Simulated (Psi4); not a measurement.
# H2Te (hydrogen telluride): wB97X-D/def2-SVP (core potential, ints tolerance 1e-06, sweep point 3)

What is the vertical electron affinity of H2Te (hydrogen telluride) at wB97X-D/def2-SVP (core potential, ints tolerance 1e-06, sweep point 3)? 

Program for the calculation: Psi4 1.11.

### 1 Starting point

H2Te has 3 atoms, charge 0, and is taken as a singlet. As SMILES, `[TeH2]`. The shape is that of a PBE0-D4/def2-TZVP optimisation.

Bond lengths: Te1–H2 1.656 Å, Te1–H3 1.656 Å. Angles: H2–Te1–H3 90.4°.

### 2 The energy at wB97X-D/def2-SVP (core potential, ints tolerance 1e-06, sweep point 3)

job.dat

```
memory 1600 mb

molecule m {
  0 1
  Te     0.579000    -0.464000     0.259000
  H      0.251700     1.159200     0.266100
  H     -0.841600    -0.760100    -0.538300
  symmetry c1
}

set {
  basis def2-SVP
  reference rks
  puream true
  scf_type direct
  dft_radial_points 99
  dft_spherical_points 590
  ints_tolerance 1e-06
  maxiter 60
}

energy("wb97x-d")
print_variables()
```

On the command line:

```bash
psi4 -i job.dat -o job.out -n 1
```

job.out, shortened:

```text
[...]
    !!!  WARNING: ECP capability is in beta. Please check occupations closely.  !!!
[...]
  Running in c1 symmetry.
[...]
  Nuclear repulsion =   15.565328682154320
[...]
  Multiplicity = 1
[...]
  Nalpha       = 13
  Nbeta        = 13
[...]
   @DF-RKS iter   2:  -269.26203202323109   -5.76534e-02   5.24392e-03 ADIIS/DIIS
[...]
   @RKS iter   9:  -269.27601843490640   -1.01936e-08   8.30031e-07 DIIS
[...]
```

It took 4.2 s on 1 thread of Intel Xeon Platinum 8488C (Sapphire Rapids), shared host; peak memory 0.38 GiB.

### 3 The doublet anion, same level

h2te.in

```
memory 1600 mb

molecule geom {
  -1 2
  Te     0.579000    -0.464000     0.259000
  H      0.251700     1.159200     0.266100
  H     -0.841600    -0.760100    -0.538300
  units angstrom
  symmetry c1
}

set {
  reference            uks
  puream               true
  scf_type             direct
  dft_radial_points    99
  dft_spherical_points 590
  ints_tolerance       1e-06
  maxiter              150
}

energy("wb97x-d/def2-SVP")
print_variables()
```

On the command line:

```bash
psi4 h2te.in h2te.out -n 1
```

h2te.out, shortened:

```text
[...]
    !!!  WARNING: ECP capability is in beta. Please check occupations closely.  !!!
[...]
  Running in c1 symmetry.
[...]
  Nuclear repulsion =   15.565328682154320
[...]
  Multiplicity = 2
[...]
  Nalpha       = 14
  Nbeta        = 13
[...]
   @DF-UKS iter   2:  -269.17690290965726   -1.36854e-01   8.14626e-03 ADIIS/DIIS
[...]
   @UKS iter  11:  -269.21327620511443   -2.69213e+02   4.74986e-06 DIIS
[...]
   @S^2 Expected:                7.500000000E-01
[...]
```

Wall time 6 s (1 thread of Intel Xeon Platinum 8488C (Sapphire Rapids), shared host); peak memory 0.38 GiB.

### 4 Summary of results

At wB97X-D/def2-SVP (core potential, ints tolerance 1e-06, sweep point 3):

```
                                         quantity          value
                       singlet H2Te: total energy  -269.27602 Eh
                      singlet H2Te: dipole moment         0.31 D
                        singlet H2Te: HOMO energy       -8.22 eV
                        singlet H2Te: LUMO energy        1.23 eV
                      singlet H2Te: HOMO–LUMO gap        9.45 eV
                  singlet H2Te: dispersion energy   -0.55 kJ/mol
                      doublet anion: total energy  -269.21328 Eh
doublet anion: HOMO energy (highest over α and β)        2.19 eV
 doublet anion: LUMO energy (lowest over α and β)        7.92 eV
                 doublet anion: dispersion energy   -0.55 kJ/mol
                              doublet anion: ⟨S²⟩          0.753
vertical electron affinity (to the doublet anion)      -1.707 eV
```

In words: The anion lies 1.71 eV (39 kcal/mol) above the neutral: the electron isn't bound at this level, and such a value depends on the basis. Without diffuse functions anions come out too high. The HOMO of this anion lies above zero, so its frontier levels hang on the basis. The HOMO (doublet anion) lies at positive energy, 2.19 eV: either the electron is unbound or self-interaction and a compact basis push the level up; values depend on the basis.
